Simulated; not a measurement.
# Sr2CrWO6: the cost of one run

Program: an electronic-structure code. Level of theory: DFT PBE+U (U_eff = 3.7 eV on Cr 3d), scalar-relativistic, plane waves, PAW. These are calculated values, not measurements.

### Step 1. Starting point

Symmetry: Fm-3m, No. 225, cubic system. Conventional cell: a = 7.818 Å, b = 7.818 Å, c = 7.818 Å, α = 90.00°, β = 90.00°, γ = 90.00°. Sr (site symmetry -43m) is surrounded by 12 O at 2.76 Å. Around Cr (site symmetry m-3m) lie 6 O at 2.02 Å. W (site symmetry m-3m) has 6 O at 1.89 Å as nearest neighbours. Around O (site symmetry 4mm) lie 1 W at 1.89 Å and 1 Cr at 2.02 Å.

Coordinates:

```cif
data_structure
_symmetry_space_group_name_H-M 'Fm-3m'
_symmetry_Int_Tables_number 225
_cell_length_a 7.8180
_cell_length_b 7.8180
_cell_length_c 7.8180
_cell_angle_alpha 90.000
_cell_angle_beta 90.000
_cell_angle_gamma 90.000
_cell_volume 477.84
loop_
_atom_site_label
_atom_site_type_symbol
_atom_site_symmetry_multiplicity
_atom_site_Wyckoff_symbol
_atom_site_fract_x
_atom_site_fract_y
_atom_site_fract_z
_atom_site_occupancy
Sr1 Sr 8 c 0.25000 0.75000 0.75000 1
Cr1 Cr 4 a 0.00000 0.00000 0.00000 1
W1 W 4 b 0.50000 0.00000 0.00000 1
O1 O 24 e 0.25853 0.00000 0.00000 1
```

Starting moments: Cr 4.00 μB.

### Step 2. First run, at the start cell

Input file input.yaml:

```yaml
crystal:
  lattice:
    - [0.0, 3.909, 3.909]
    - [3.909, 0.0, 3.909]
    - [3.909, 3.909, 0.0]
  atoms:
    - { symbol: Sr, position: [0.25, 0.25, 0.25] }
    - { symbol: Sr, position: [0.75, 0.75, 0.75] }
    - { symbol: Cr, position: [0.0, 0.0, 0.0], spin: 4.0 }
    - { symbol: W, position: [0.5, 0.5, 0.5] }
    - { symbol: O, position: [0.74146709, 0.25853291, 0.25853291] }
    - { symbol: O, position: [0.25853291, 0.74146709, 0.74146709] }
    - { symbol: O, position: [0.25853291, 0.74146709, 0.25853291] }
    - { symbol: O, position: [0.74146709, 0.25853291, 0.74146709] }
    - { symbol: O, position: [0.25853291, 0.25853291, 0.74146709] }
    - { symbol: O, position: [0.74146709, 0.74146709, 0.25853291] }
basis:
  ecutwfc: 420
  ecutrho_ratio: 4
kpoints:
  mp_grid: { grid: [3, 3, 3] }
hamiltonian:
  xc: pbe
  hubbard: { sites: [{ species: Cr, l: d, u_eff: 3.7 }] }
scf:
  occupations: { method: gaussian, width: 0.05 }
output:
  forces: true
  stress: true
  eigenvalues: true
  populations: true
  hubbard: { sites: [{ species: Cr, l: d }] }
magnetization:
  spin_polarized: true
```

On the command line:

```bash
> dft run input.yaml --threads 8 --pin off --max-ram 22528MiB --backend cpu --events-out ev --progress --plain --runs-dir out
```

**Question.** How long does this run take on 8 threads of Intel Xeon 6975P-C (Granite Rapids), shared host, and how much memory does it need?

About 2 s, with a peak of 0.63 GiB.
